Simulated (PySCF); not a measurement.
**One shape, several levels: C2H7FSeSi (SMILES C[Se]C(F)[SiH3])**

Wanted: a comparison of 4 runs (HF/STO-3G, B3LYP/6-31G*, SVWN5/cc-pVDZ, PBE0/def2-SVP) of C2H7FSeSi. Input form: a Python script.

Program for the calculation: PySCF 2.14.0.

### Step 1. The molecule

The species is C2H7FSeSi (12 atoms), meant as a singlet with charge 0. As SMILES, `C[Se]C(F)[SiH3]`. The shape comes from GFN2-xTB, which is rough for such elements, and wasn't checked as a minimum. This is one conformer, not always the lowest.

Bond lengths: C1–Se2 1.954 Å, Se2–C3 1.968 Å, C3–F4 1.378 Å, C3–Si5 1.926 Å, C1–H6 1.087 Å, C1–H7 1.088 Å, C1–H8 1.088 Å, C3–H9 1.096 Å, Si5–H10 1.462 Å, Si5–H11 1.460 Å, Si5–H12 1.462 Å. Some angles: C1–Se2–C3 96.9°, Se2–C3–F4 108.3°, Se2–C3–Si5 112.0°, F4–C3–Si5 109.9°, Se2–C1–H6 107.4°, Se2–C1–H7 108.6°, Se2–C1–H8 109.4°, Se2–C3–H9 106.9°, F4–C3–H9 106.0°, Si5–C3–H9 113.5°.

### Step 2. Energy and gradient at HF/STO-3G (run 1)

start.xyz

```xyz
12
C2H7FSeSi
C     -1.315800     1.322690     1.551500
Se     0.491120     0.734440     1.097280
C      0.000530    -0.351360    -0.469600
F     -0.841950    -1.358550    -0.050200
Si     1.546390    -1.107480    -1.334750
H     -1.246630     1.916370     2.459300
H     -1.934510     0.444790     1.722570
H     -1.714850     1.925130     0.737550
H     -0.599300     0.289000    -1.126830
H      2.325280     0.022300    -1.838410
H      2.270800    -1.890850    -0.338310
H      1.018920    -1.946480    -2.410090
```

input.py

```python
# C[Se]C(F)[SiH3]
from pyscf import gto, scf

molecule = gto.M(
    atom='start.xyz',
    max_memory=1860,
    spin=0,
    verbose=4,
    charge=0,
    basis='sto-3g',
)

calc0 = scf.RHF(molecule)
calc0.conv_tol = 1e-10
calc0.kernel()
if not calc0.converged:
    calc0 = calc0.newton().run(calc0.mo_coeff, calc0.mo_occ)

e_final = calc0.e_tot
print('E = %.10f Eh' % e_final)
grad = calc0.nuc_grad_method().kernel()
dip = calc0.dip_moment()
pop, q = calc0.mulliken_pop()
```

Run with:

```sh
$ OMP_NUM_THREADS=1 python input.py
```

The program printed:

```text
PySCF version 2.14.0

[... 66 lines left out ...]
converged SCF energy = -2836.0860474785
[... 12 lines left out ...]
Dipole moment(X, Y, Z, Debye): -0.19556,  0.18380, -1.36132
[... 23 lines left out ...]
pop of  1 Se 3dx2-y2      1.99895
pop of  2 C 1s            1.99313
pop of  2 C 2s            1.29194
pop of  2 C 2px           1.01781
pop of  2 C 2py           0.88099
pop of  2 C 2pz           0.97108
pop of  3 F 1s            1.99912
pop of  3 F 2s            1.94493
pop of  3 F 2px           1.70963
pop of  3 F 2py           1.60748
pop of  3 F 2pz           1.90406
pop of  4 Si 1s           1.99961
pop of  4 Si 2s           1.98739
pop of  4 Si 3s           1.18092
pop of  4 Si 2px          1.96445
pop of  4 Si 2py          1.96492
pop of  4 Si 2pz          1.96485
pop of  4 Si 3px          0.71929
pop of  4 Si 3py          0.76745
pop of  4 Si 3pz          0.75744
pop of  5 H 1s            0.92227
pop of  6 H 1s            0.92240
pop of  7 H 1s            0.93009
pop of  8 H 1s            0.95005
pop of  9 H 1s            1.14373
pop of  10 H 1s           1.13978
pop of  11 H 1s           1.14621
 ** Mulliken atomic charges  **
charge of    0C =     -0.25530
charge of    1Se =      0.03631
charge of    2C =     -0.15496
charge of    3F =     -0.16521
charge of    4Si =      0.69369
charge of    5H =      0.07773
charge of    6H =      0.07760
charge of    7H =      0.06991
charge of    8H =      0.04995
charge of    9H =     -0.14373
charge of   10H =     -0.13978
charge of   11H =     -0.14621
```

Wall time 4.5 s (1 thread of Arm Neoverse V1, shared host); peak memory 0.12 GiB.

### Step 3. Energy and forces at B3LYP/6-31G(d) (spherical functions) (run 2)

run.py

```python
import pyscf.grad
from pyscf import gto, dft

system = gto.M(
    atom='''
C     -2.486502     2.499522     2.931910
Se     0.928082     1.387890     2.073559
C      0.001002    -0.663974    -0.887415
F     -1.591055    -2.567287    -0.094864
Si     2.922254    -2.092834    -2.522312
H     -2.355789     3.621414     4.647403
H     -3.655694     0.840531     3.255186
H     -3.240597     3.637968     1.393768
H     -1.132513     0.546131    -2.129400
H      4.394142     0.042141    -3.474091
H      4.291190    -3.573189    -0.639313
H      1.925480    -3.678314    -4.554410
''',
    verbose=4,
    unit='bohr',
    max_memory=1860,
    spin=0,
    basis='6-31g*',
)

calc0 = dft.RKS(system)
calc0.xc = 'b3lyp'
calc0.conv_tol = 1e-10
calc0.grids.level = 5
calc0.kernel()
if not calc0.converged:
    calc0 = calc0.newton().run(calc0.mo_coeff, calc0.mo_occ)

e_tot = calc0.e_tot
print('E(%s) = %.9f' % ('B3LYP', e_tot))
grad = calc0.Gradients().kernel()
calc0.analyze()
```

Run with:

```sh
$ OMP_NUM_THREADS=1 python run.py
```

The program printed:

```text
PySCF version 2.14.0

[... 98 lines left out ...]
Nuclear Repulsion Energy =             441.078274824723394
[... 11 lines left out ...]
MO #6   energy= -52.131095593127   occ= 2
[... 9 lines left out ...]
MO #16  energy= -3.64223149261583  occ= 2
[... 9 lines left out ...]
MO #26  energy= -0.605826118178178 occ= 2
[... 9 lines left out ...]
MO #36  energy= -0.303159346331867 occ= 2
[... 9 lines left out ...]
MO #46  energy= 0.135048479084744  occ= 0
[... 9 lines left out ...]
MO #56  energy= 0.337397420409737  occ= 0
[... 9 lines left out ...]
MO #66  energy= 0.70018536415467   occ= 0
[... 9 lines left out ...]
MO #76  energy= 0.948381902535085  occ= 0
[... 9 lines left out ...]
MO #86  energy= 1.554297863797     occ= 0
[... 9 lines left out ...]
MO #96  energy= 2.21260981254483   occ= 0
[... 9 lines left out ...]
MO #106 energy= 4.54042425146685   occ= 0
[... 82 lines left out ...]
pop of  4 Si 2pz          1.99988
pop of  4 Si 3px          0.73111
pop of  4 Si 3py          0.82284
pop of  4 Si 3pz          0.80184
pop of  4 Si 4px          0.01513
pop of  4 Si 4py          0.01424
pop of  4 Si 4pz          0.01324
pop of  4 Si 3dxy         0.01060
pop of  4 Si 3dyz         0.01206
pop of  4 Si 3dz^2        0.00283
pop of  4 Si 3dxz         0.00851
pop of  4 Si 3dx2-y2      0.00237
pop of  5 H 1s            0.86726
pop of  5 H 2s            0.00806
pop of  6 H 1s            0.86807
pop of  6 H 2s            0.00959
pop of  7 H 1s            0.87893
pop of  7 H 2s            0.00810
pop of  8 H 1s            0.88307
pop of  8 H 2s            0.00845
pop of  9 H 1s            1.08180
pop of  9 H 2s            0.00331
pop of  10 H 1s           1.07460
pop of  10 H 2s           0.00328
pop of  11 H 1s           1.07835
pop of  11 H 2s           0.00306
 ** Mulliken atomic charges  **
charge of    0C =     -0.38177
charge of    1Se =      0.07084
charge of    2C =     -0.09783
charge of    3F =     -0.29819
charge of    4Si =      0.48289
charge of    5H =      0.12467
charge of    6H =      0.12234
charge of    7H =      0.11296
charge of    8H =      0.10848
charge of    9H =     -0.08511
charge of   10H =     -0.07788
charge of   11H =     -0.08141
Dipole moment(X, Y, Z, Debye): -0.54989,  0.83284, -0.92582
```

Run time: 74 s. Hardware: 1 thread of Arm Neoverse V1, shared host; peak memory 1.1 GiB.

Run 3 isn't shown in full; the table further down has it.

### Step 4. Energy and forces at PBE0/def2-SVP (run 4)

input.py

```python
# C[Se]C(F)[SiH3]
from pyscf import gto, dft

mol = gto.M(
    atom=[
    ('C', (-1.315800, 1.322690, 1.551500)),
    ('Se', (0.491120, 0.734440, 1.097280)),
    ('C', (0.000530, -0.351360, -0.469600)),
    ('F', (-0.841950, -1.358550, -0.050200)),
    ('Si', (1.546390, -1.107480, -1.334750)),
    ('H', (-1.246630, 1.916370, 2.459300)),
    ('H', (-1.934510, 0.444790, 1.722570)),
    ('H', (-1.714850, 1.925130, 0.737550)),
    ('H', (-0.599300, 0.289000, -1.126830)),
    ('H', (2.325280, 0.022300, -1.838410)),
    ('H', (2.270800, -1.890850, -0.338310)),
    ('H', (1.018920, -1.946480, -2.410090)),
],
    verbose=4,
    max_memory=1860,
    basis='def2-svp',
)

mf = dft.RKS(mol)
mf.xc = 'pbe0'
mf.grids.level = 5
mf.conv_tol = 1e-10
mf.kernel()
if not mf.converged:
    mf = mf.newton().run(mf.mo_coeff, mf.mo_occ)

energy = mf.e_tot
print(f'total energy: {energy:.8f} hartree')
grad = mf.nuc_grad_method().kernel()
mf.analyze()
```

Run with:

```sh
$ OMP_NUM_THREADS=1 python input.py
```

The program printed:

```text
PySCF version 2.14.0

[... 96 lines left out ...]
Total Energy =                       -2870.162163556421092
[... 13 lines left out ...]
MO #7   energy= -24.7614955028762  occ= 2
[... 11 lines left out ...]
MO #19  energy= -2.13809010834347  occ= 2
[... 11 lines left out ...]
MO #31  energy= -0.438970021026581 occ= 2
[... 11 lines left out ...]
MO #43  energy= 0.0797830891723601 occ= 0
[... 11 lines left out ...]
MO #55  energy= 0.370675544302573  occ= 0
[... 11 lines left out ...]
MO #67  energy= 0.618537981782842  occ= 0
[... 11 lines left out ...]
MO #79  energy= 0.923208281026333  occ= 0
[... 11 lines left out ...]
MO #91  energy= 1.53687914280612   occ= 0
[... 11 lines left out ...]
MO #103 energy= 1.98204361304734   occ= 0
[... 11 lines left out ...]
MO #115 energy= 2.83590031882918   occ= 0
[... 11 lines left out ...]
MO #127 energy= 3.78456250905181   occ= 0
[... 103 lines left out ...]
pop of  6 H 2pz           0.00008
pop of  7 H 1s            0.87597
pop of  7 H 2s            0.00817
pop of  7 H 2px           0.00024
pop of  7 H 2py           0.00040
pop of  7 H 2pz           0.00065
pop of  8 H 1s            0.87776
pop of  8 H 2s            0.00899
pop of  8 H 2px           0.00075
pop of  8 H 2py           0.00064
pop of  8 H 2pz           0.00049
pop of  9 H 1s            1.07664
pop of  9 H 2s            0.00458
pop of  9 H 2px           0.00107
pop of  9 H 2py           0.00237
pop of  9 H 2pz           0.00045
pop of  10 H 1s           1.06933
pop of  10 H 2s           0.00483
pop of  10 H 2px          0.00088
pop of  10 H 2py          0.00111
pop of  10 H 2pz          0.00188
pop of  11 H 1s           1.07283
pop of  11 H 2s           0.00448
pop of  11 H 2px          0.00056
pop of  11 H 2py          0.00124
pop of  11 H 2pz          0.00196
 ** Mulliken atomic charges  **
charge of    0C =     -0.37866
charge of    1Se =      0.06231
charge of    2C =     -0.08711
charge of    3F =     -0.30343
charge of    4Si =      0.47600
charge of    5H =      0.12564
charge of    6H =      0.12352
charge of    7H =      0.11457
charge of    8H =      0.11136
charge of    9H =     -0.08511
charge of   10H =     -0.07802
charge of   11H =     -0.08106
Dipole moment(X, Y, Z, Debye): -0.35145,  0.90585, -0.85122
```

Run time: 83 s. Hardware: 1 thread of Arm Neoverse V1, shared host; peak memory 1.4 GiB.

### Step 5. All runs side by side

```csv
run,level,integration grid,energy (Eh),dipole moment (D),HOMO energy (eV),LUMO energy (eV),wall time
1,HF/STO-3G,–,-2836.086047,1.39,-6.68,10.05,4.5 s
2,B3LYP/6-31G* (spherical functions),5,-2871.016353,1.36,-5.99,0.06,74 s
3,SVWN5/cc-pVDZ,5,-2865.278548,1.23,-5.17,-0.83,59 s
4,PBE0/def2-SVP,5,-2870.162164,1.29,-6.31,0.22,83 s
```

### Step 6. What came out

| quantity | value |
| --- | --- |
| run 4: total energy | -2870.16216 Eh |
| run 4: dipole moment | 1.29 D |
| run 4: HOMO energy | -6.31 eV |
| run 4: LUMO energy | 0.22 eV |
| run 4: HOMO–LUMO gap | 6.53 eV |
| run 4: largest force on an atom | 1.179 eV/Å |

The dipole moment (its size) runs from 1.23 D (SVWN5/cc-pVDZ) to 1.39 D (HF/STO-3G). The two ends differ in method and basis. The HOMO–LUMO gap runs from 4.34 eV (SVWN5/cc-pVDZ) to 16.73 eV (HF/STO-3G). Totals of different functionals can't be ranked against each other. In run 1 the basis is minimal, so the values are rough. All runs together took 3.7 min, the longest 83 s.
